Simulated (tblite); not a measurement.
# C2HBCl2 (SMILES C#CB(Cl)Cl) at GFN2-xTB

What is the electronic atomisation energy of C2HBCl2 at GFN2-xTB? 

The results are computed with tblite 0.8.0.

17 further runs of the same task are left out: 17 set aside as unsound or not needed.

## Step 1: The molecule

The species is C2HBCl2 (6 atoms), meant as a singlet with charge 0. SMILES: `C#CB(Cl)Cl`. The coordinates come from a GFN2-xTB relaxation.

Bond lengths: C1–C2 1.205 Å, C2–B3 1.510 Å, B3–Cl4 1.721 Å, B3–Cl5 1.721 Å, C1–H6 1.052 Å. Angles: C1–C2–B3 179.6°, C2–B3–Cl4 120.0°, C2–B3–Cl5 120.2°, Cl4–B3–Cl5 119.8°, C2–C1–H6 179.9°.

## Step 2: Energy and gradient at GFN2-xTB

File run.py:

```python
import json
import numpy as np
from tblite.interface import Calculator

symbols = ["C", "C", "B", "Cl", "Cl", "H"]
numbers = np.array([6, 6, 5, 17, 17, 1])
positions = np.array([
    [-1.030440, 0.296050, 1.280930],
    [-0.289240, 0.087390, 0.354540],
    [0.643170, -0.183050, -0.801590],
    [0.816930, -1.783480, -1.410490],
    [1.536100, 1.103810, -1.513840],
    [-1.676520, 0.479270, 2.090450],
]) / 0.5291772

xtb = Calculator("GFN2-xTB", numbers, positions, charge=0, uhf=0)
xtb.set("accuracy", 0.1)
xtb.add("spin-polarization", 1.0)
result = xtb.singlepoint()

print(f"E(total): {result.get('energy') * 2625.4996:.8f} kJ/mol")
eps = np.atleast_2d(result.get("orbital-energies")) * 27.211386
occ = np.atleast_2d(result.get("orbital-occupations"))
filled = occ.sum(axis=0) if eps.shape[0] == 1 else occ[0]
homo = np.nonzero(filled > 0.5)[0].max()
print(f"HOMO {eps[0, homo]:.4f} eV")
if homo + 1 < eps.shape[1]:
    print(f"LUMO {eps[0, homo + 1]:.4f} eV, gap {eps[0, homo + 1] - eps[0, homo]:.4f} eV")
mu = result.get("dipole") * 2.541746
print(f"|mu|: {np.linalg.norm(mu):.4f} D, components " + " ".join(f"{c:.4f}" for c in mu))
q = result.get("charges")
g = result.get("gradient")
print("atom     charge      dE/dx        dE/dy        dE/dz   (Eh/bohr)")
for i, s in enumerate(symbols):
    print(f"{s:<2}{i + 1:<3} {q[i]:9.4f} {g[i, 0]:12.7f} {g[i, 1]:12.7f} {g[i, 2]:12.7f}")
print(f"gradient norm {np.linalg.norm(g):.6f} Eh/bohr")
out = {k: np.asarray(result.get(k)).tolist() for k in ("energy", "gradient", "charges", "dipole", "orbital-energies", "orbital-occupations")}
out.update(symbols=symbols, positions=(positions * 0.529177210903).tolist())
json.dump(out, open("results.json", "w"))
```

The run is started by

```console
$ python run.py
```

The program printed:

```text
------------------------------------------------------------
  cycle        total energy    energy error   density error
------------------------------------------------------------
      1     -14.92188770366  -1.5085627E+01   2.5124061E-01
      2     -15.03076913716  -1.0888143E-01   1.7420452E-01
      3     -15.00724892564   2.3520212E-02   1.0378010E-01
      4     -15.05523163111  -4.7982705E-02   6.5329622E-02
      5     -15.11230565931  -5.7074028E-02   1.4492194E-02
      6     -15.11197227422   3.3338509E-04   1.1043160E-02
      7     -15.11286947763  -8.9720341E-04   2.5360397E-03
      8     -15.11294231879  -7.2841157E-05   1.2218957E-03
      9     -15.11296147929  -1.9160507E-05   2.0608519E-04
     10     -15.11296104015   4.3914818E-07   2.1299909E-04
     11     -15.11296155049  -5.1034352E-07   4.2494356E-05
     12     -15.11296155284  -2.3467912E-09   1.2718905E-05
     13     -15.11296155527  -2.4310491E-09   5.3813095E-06
     14     -15.11296155504   2.3191760E-10   6.0062979E-06
     15     -15.11296155529  -2.5415048E-10   2.9131220E-06
     16     -15.11296155542  -1.3432988E-10   2.3182187E-07
------------------------------------------------------------

 total:                                   0.008 sec
E(total): -39679.07451858 kJ/mol
HOMO -11.7840 eV
LUMO -7.9636 eV, gap 3.8203 eV
|mu|: 1.8357 D, components -1.1286 0.3282 1.4100
atom     charge      dE/dx        dE/dy        dE/dz   (Eh/bohr)
C 1     -0.0516   -0.0000486   -0.0000272   -0.0000210
C 2     -0.0835   -0.0001046    0.0000694   -0.0000621
B 3      0.4082    0.0000056    0.0000632    0.0001388
Cl4     -0.1897   -0.0000144   -0.0000947   -0.0000026
Cl5     -0.1893    0.0000699    0.0000414   -0.0000662
H 6      0.1060    0.0000921   -0.0000521    0.0000131
gradient norm 0.000279 Eh/bohr
```

It took 0.17 s on 1 thread of Intel Xeon at 2.70GHz, shared host.

## Step 3: The B atom: a single-point energy at GFN2-xTB

File job.py:

```python
# GFN2-xTB single point with ASE
import json
import numpy as np
from ase import Atoms
from ase.units import Bohr
from tblite.ase import TBLite
from ase.units import Debye

mol = Atoms(["B"], positions=Bohr * np.array([
    [0.000000, 0.000000, 0.000000],
]))
start = mol.get_positions()

mol.calc = TBLite(
    method="GFN2-xTB",
    multiplicity=2,
    accuracy=0.1,
    spin_polarization=1.0,
    verbosity=0,
)
print(f"Potential energy: {mol.get_potential_energy():.6f} eV")
print(f"Dipole: {np.linalg.norm(mol.get_dipole_moment()) / Debye:.4f} D")
for a, q in zip(mol, mol.get_charges()):
    print(f"{a.symbol}{a.index + 1} {q:+.4f}")
json.dump(dict(energy=mol.get_potential_energy(), forces=mol.get_forces().tolist(), dipole=mol.get_dipole_moment().tolist(), charges=mol.get_charges().tolist(),
               symbols=mol.get_chemical_symbols(), start=start.tolist(), final=mol.positions.tolist()), open("results.json", "w"))
```

Run the same way, it converges to -0.96222 Eh (log not shown).

## Step 4: The C atom: the energy at GFN2-xTB

File xtb_job.py:

```python
import json
import numpy as np
from tblite.interface import Calculator

symbols = ["C"]
numbers = np.array([6])
positions = np.array([  # bohr
    [0.000000, 0.000000, 0.000000],
])

tb = Calculator("GFN2-xTB", numbers, positions, charge=0, uhf=2)
tb.set("verbosity", 0)
tb.set("accuracy", 0.1)
tb.add("spin-polarization", 1.0)
res = tb.singlepoint()

print(f"total energy: {res.get('energy') * 2625.4996:.8f} kJ/mol")
eps = np.atleast_2d(res.get("orbital-energies")) * 27.211386
occ = np.atleast_2d(res.get("orbital-occupations"))
filled = occ.sum(axis=0) if eps.shape[0] == 1 else occ[0]
homo = np.nonzero(filled > 0.5)[0].max()
print(f"HOMO {eps[0, homo]:.4f} eV")
if homo + 1 < eps.shape[1]:
    print(f"LUMO {eps[0, homo + 1]:.4f} eV, gap {eps[0, homo + 1] - eps[0, homo]:.4f} eV")
mu = res.get("dipole") * 2.541746
print(f"dipole: {np.linalg.norm(mu):.4f} D, components " + " ".join(f"{c:.4f}" for c in mu))
q = res.get("charges")
print("Charges:", " ".join(f"{s}{i + 1}={c:+.4f}" for i, (s, c) in enumerate(zip(symbols, q))))
out = {k: np.asarray(res.get(k)).tolist() for k in ("energy", "gradient", "charges", "dipole", "orbital-energies", "orbital-occupations")}
out.update(symbols=symbols, positions=(positions * 0.529177210903).tolist())
json.dump(out, open("results.json", "w"))
```

Run the same way, it converges to -1.83865 Eh (log not shown).

## Step 5: The Cl atom: a single-point energy at GFN2-xTB

File run.py:

```python
"""GFN2-xTB single point with ASE"""
import json
import numpy as np
from ase import Atom, Atoms
from tblite.ase import TBLite
from ase.units import kJ, mol as mol_
from ase.units import Debye

system = Atoms([
    Atom("Cl", (0.000000, 0.000000, 0.000000)),
])
start = system.get_positions()

system.calc = TBLite(
    method="GFN2-xTB",
    charge=0,
    multiplicity=2,
    accuracy=0.1,
    spin_polarization=1.0,
    verbosity=0,
)
print(f"Potential energy: {system.get_potential_energy() / (kJ / mol_):.6f} kJ/mol")
print(f"Dipole: {np.linalg.norm(system.get_dipole_moment()) / Debye:.4f} D")
for a, q in zip(system, system.get_charges()):
    print(f"{a.symbol}{a.index + 1} {q:+.4f}")
json.dump(dict(energy=system.get_potential_energy(), forces=system.get_forces().tolist(), dipole=system.get_dipole_moment().tolist(), charges=system.get_charges().tolist(),
               symbols=system.get_chemical_symbols(), start=start.tolist(), final=system.positions.tolist()), open("results.json", "w"))
```

Run the same way, it converges to -4.49055 Eh (log not shown).

## Step 6: The H atom: the energy at GFN2-xTB

File job.py:

```python
import json
import numpy as np
from ase import Atom, Atoms
from tblite.ase import TBLite
from ase.units import kcal, mol as mol_
from ase.units import Debye

system = Atoms([
    Atom("H", (0.000000, 0.000000, 0.000000)),
])
start = system.get_positions()

system.calc = TBLite(
    method="GFN2-xTB",
    charge=0,
    multiplicity=2,
    accuracy=0.1,
    spin_polarization=1.0,
)
print(f"E: {system.get_potential_energy() / (kcal / mol_):.6f} kcal/mol")
print(f"Dipole: {np.linalg.norm(system.get_dipole_moment()) / Debye:.4f} D")
print("Charges:", np.round(system.get_charges(), 4))
json.dump(dict(energy=system.get_potential_energy(), forces=system.get_forces().tolist(), dipole=system.get_dipole_moment().tolist(), charges=system.get_charges().tolist(),
               symbols=system.get_chemical_symbols(), start=start.tolist(), final=system.positions.tolist()), open("results.json", "w"))
```

Run the same way, it converges to -0.42930 Eh (log not shown).

## Step 7: Summary of results

Level: GFN2-xTB.

| quantity | value |
| --- | --- |
| molecule: total energy | -15.11296 Eh |
| molecule: dipole moment | 1.84 D |
| molecule: HOMO energy | -11.78 eV |
| molecule: LUMO energy | -7.96 eV |
| molecule: HOMO–LUMO gap | 3.82 eV |
| molecule: largest force on an atom | 0.008 eV/Å |
| B atom: total energy | -0.96222 Eh |
| B atom: dipole moment | 0.00 D |
| B atom: largest force on an atom | 0.000 eV/Å |
| C atom: total energy | -1.83865 Eh |
| C atom: dipole moment | 0.00 D |
| C atom: HOMO energy (as the program lists it) | -14.11 eV |
| C atom: largest force on an atom | 0.000 eV/Å |
| Cl atom: total energy | -4.49055 Eh |
| Cl atom: dipole moment | 0.00 D |
| Cl atom: largest force on an atom | 0.000 eV/Å |
| H atom: total energy | -0.42930 Eh |
| H atom: dipole moment | 0.00 D |
| H atom: largest force on an atom | 0.000 eV/Å |
| electronic atomisation energy | 28.927 eV |

What this shows: Taking the molecule apart into free atoms costs 28.93 eV (667 kcal/mol), before zero-point energy and without spin-orbit coupling. Tight-binding and semi-empirical models aren't fitted to free atoms, so this value can be far from the true one.
